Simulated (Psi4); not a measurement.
# USCS-OMP2/aug-pcseg-0 (sfX2C) run of SiHSF2 (SMILES F[SiH](F)[S])

Aim: the energy difference between two shapes of SiHSF2 at USCS-OMP2/aug-pcseg-0 (sfX2C), from 2 runs. 

The calculation is run with Psi4 1.11.

3 further runs of the same task are left out: 1 that didn't finish, 2 set aside as unsound or not needed.

### 1 Starting point

SiHSF2 has 5 atoms, charge 0, and is taken as a doublet. As SMILES, `F[SiH](F)[S]`. Geometry: relaxed at PBE0-D4/def2-TZVP.

Bond lengths: F1–Si2 1.583 Å, Si2–F3 1.583 Å, Si2–S4 2.103 Å, Si2–H5 1.474 Å. Angles: F1–Si2–F3 105.5°, F1–Si2–S4 111.8°, F3–Si2–S4 111.9°, F1–Si2–H5 110.0°, F3–Si2–H5 110.0°, S4–Si2–H5 107.6°.

### 2 The energy at USCS-OMP2/aug-pcseg-0 (sfX2C)

f2hssi.in

```
memory 1.6 GB

molecule system {
  0 2
  F
  Si 1 R2
  F 2 R3 1 A3
  S 2 R4 3 A4 1 D4
  H 2 R5 3 A5 1 D5

  R2 = 1.582867
  R3 = 1.582777
  A3 = 105.45322
  R4 = 2.103269
  A4 = 111.85209
  D4 = 121.79536
  R5 = 1.474094
  A5 = 110.0461
  D5 = -118.6453
  symmetry c1
  no_reorient
  no_com
}

set {
  reference uhf
  scf_type pk
  mp2_type conv
  relativistic x2c
}

energy_value, wavefunction = energy("scs-omp2/aug-pcseg-0", return_wfn=True)
```

Launch:

```bash
$ psi4 -n 1 f2hssi.in f2hssi.out
```

f2hssi.out:

```text
[...]
  Running in c1 symmetry.
[...]
  Nuclear repulsion =  219.048850058306101
[...]
  Multiplicity = 2
[...]
  Nalpha       = 25
  Nbeta        = 24
[...]
    Number of basis functions: 63
[...]
    WARNING: The X2C and Dirac Hamiltonians have substatially different eigenvalues!
             This is probably caused by the recontraction of the basis set.
[...]
   @UHF iter   1:  -886.17681839420356   -6.34475e-01   7.38283e-03 ADIIS/DIIS
[...]
   @UHF iter  16:  -886.27527669383073   -7.95808e-13   5.90985e-09 DIIS
[...]
   @S^2 Observed:                7.526281133E-01
[...]
    Orbital Energies [Eh]
    ---------------------
    Alpha Occupied:
       1A    -92.249804     2A    -69.076500     3A    -26.370691
       4A    -26.370645     5A     -8.996834     6A     -6.748719
       7A     -6.732894     8A     -6.728592     9A     -6.268370
      10A     -4.431605    11A     -4.430925    12A     -4.429877
      13A     -1.657164    14A     -1.633248    15A     -1.045542
      16A     -0.822676    17A     -0.742361    18A     -0.739184
      19A     -0.722383    20A     -0.692523    21A     -0.676944
      22A     -0.621548    23A     -0.511707    24A     -0.494227
      25A     -0.456559
    Alpha Virtual:
[...]
  @UHF Final Energy:  -886.27527669383073
   => Energetics <=
    Nuclear Repulsion Energy =            219.0488500583061011
    One-Electron Energy =               -1664.0816491176838099
    Two-Electron Energy =                 558.7575223655470609
    Total Energy =                       -886.2752766938307332
  UHF NO Occupations:
  HONO-2 :   23  A 1.9996418
  HONO-1 :   24  A 1.9992542
[...]
 Multipole Moments:
 ------------------------------------------------------------------------------------
     Multipole            Electronic (a.u.)      Nuclear  (a.u.)        Total (a.u.)
 ------------------------------------------------------------------------------------
 L = 1.  Multiply by 2.5417464519 to convert [e a0] to [Debye]
 Dipole X            :         -0.1830364            0.6236297            0.4405933
 Dipole Y            :         -1.5905081            2.1303131            0.5398050
 Dipole Z            :         -1.2102634            1.6212983            0.4110349
 Magnitude           :                                                    0.8089880
[...]
	SCS-MP2 Total Energy (a.u.)        :  -886.64465424849550
	SOS-MP2 Total Energy (a.u.)        :  -886.63899357710648
[...]
	MP2 Total Energy (a.u.)            :  -886.66488149338056
[...]
	SCS-OMP2 Total Energy (a.u.)       :  -886.65179518400680
	SOS-OMP2 Total Energy (a.u.)       :  -886.61602950589713
[...]
	OMP2 Total Energy (a.u.)           :  -886.66488149331997
[...]
```

Run time: 53 s. Hardware: 1 thread of Intel Xeon Platinum 8259CL at 2.50GHz (Skylake/Cascade Lake), shared host; peak memory 0.29 GiB.

### 3 The distorted shape at the same level

calc.inp

```
memory 1600 MB

molecule {
  0 2
  F
  Si 1 R2
  F 2 R3 1 A3
  S 2 R4 1 A4 3 D4
  H 2 R5 1 A5 3 D5

  R2 = 1.558793
  R3 = 1.587128
  A3 = 105.62959
  R4 = 2.082313
  A4 = 113.02154
  D4 = -121.802
  R5 = 1.495532
  A5 = 109.2686
  D5 = 116.28923
  symmetry c1
  no_reorient
  no_com
}

set {
  reference    uhf
  scf_type     pk
  mp2_type     conv
  relativistic x2c
}

energy_value, wavefunction = energy('scs-omp2/aug-pcseg-0', return_wfn=True)
print_variables()
```

Launch:

```bash
$ psi4 -i calc.inp -o calc.out -n 1
```

calc.out:

```text
[...]
  Running in c1 symmetry.
[...]
  Nuclear repulsion =  220.507275203203818
[...]
  Multiplicity = 2
[...]
  Nalpha       = 25
  Nbeta        = 24
[...]
    Number of basis functions: 63
[...]
    WARNING: The X2C and Dirac Hamiltonians have substatially different eigenvalues!
             This is probably caused by the recontraction of the basis set.
[...]
   @UHF iter   1:  -886.17000393743058   -5.87252e-01   7.40005e-03 DIIS/ADIIS
[...]
   @UHF iter  22:  -886.27005645507961   -2.95586e-12   6.17180e-09 DIIS
[...]
   @S^2 Observed:                7.525614055E-01
[...]
    Orbital Energies [Eh]
    ---------------------
    Alpha Occupied:
       1A    -92.250922     2A    -69.074329     3A    -26.374542
       4A    -26.366628     5A     -8.998643     6A     -6.750419
       7A     -6.734700     8A     -6.730304     9A     -6.267325
      10A     -4.430776    11A     -4.429831    12A     -4.428475
      13A     -1.662689    14A     -1.633780    15A     -1.050845
      16A     -0.823367    17A     -0.744829    18A     -0.741054
      19A     -0.724911    20A     -0.693268    21A     -0.677601
      22A     -0.616784    23A     -0.514751    24A     -0.494959
      25A     -0.459215
    Alpha Virtual:
[...]
  @UHF Final Energy:  -886.27005645507961
   => Energetics <=
    Nuclear Repulsion Energy =            220.5072752032038181
    One-Electron Energy =               -1666.9437568711896347
    Two-Electron Energy =                 560.1664252129062334
    Total Energy =                       -886.2700564550796116
  UHF NO Occupations:
  HONO-2 :   23  A 1.9996529
  HONO-1 :   24  A 1.9993093
[...]
 Multipole Moments:
 ------------------------------------------------------------------------------------
     Multipole            Electronic (a.u.)      Nuclear  (a.u.)        Total (a.u.)
 ------------------------------------------------------------------------------------
 L = 1.  Multiply by 2.5417464519 to convert [e a0] to [Debye]
 Dipole X            :         -0.2993249            0.6810424            0.3817175
 Dipole Y            :         -1.5140421            2.0900385            0.5759964
 Dipole Z            :         -1.2415162            1.5971856            0.3556694
 Magnitude           :                                                    0.7771620
[...]
	SCS-MP2 Total Energy (a.u.)        :  -886.63872530558217
	SOS-MP2 Total Energy (a.u.)        :  -886.63308441043728
[...]
	MP2 Total Energy (a.u.)            :  -886.65878805420198
[...]
	SCS-OMP2 Total Energy (a.u.)       :  -886.64576528329712
	SOS-OMP2 Total Energy (a.u.)       :  -886.61010224724942
[...]
	OMP2 Total Energy (a.u.)           :  -886.65878805415650
[...]
```

Wall time 84 s (1 thread of Intel Xeon Platinum 8259CL at 2.50GHz (Skylake/Cascade Lake), shared host); peak memory 0.29 GiB.

### 4 Results

At USCS-OMP2/aug-pcseg-0 (sfX2C):

```
                                                                   quantity          value
                                                  first shape: total energy  -886.65180 Eh
    first shape: HOMO energy (Hartree–Fock orbitals) (highest over α and β)      -11.59 eV
     first shape: LUMO energy (Hartree–Fock orbitals) (lowest over α and β)       -1.73 eV
                                            first shape: correlation energy     -376.5 mEh
                             first shape: ⟨S²⟩ of the reference determinant          0.753
                                              distorted shape: total energy  -886.64577 Eh
distorted shape: HOMO energy (Hartree–Fock orbitals) (highest over α and β)      -11.67 eV
 distorted shape: LUMO energy (Hartree–Fock orbitals) (lowest over α and β)       -1.81 eV
                                        distorted shape: correlation energy     -375.7 mEh
                         distorted shape: ⟨S²⟩ of the reference determinant          0.753
                                     energy change with the atoms displaced       0.164 eV
```

With the atoms displaced the energy rises by 0.16 eV (15.8 kJ/mol). The first shape isn't relaxed at this level, so the change isn't measured from a minimum.
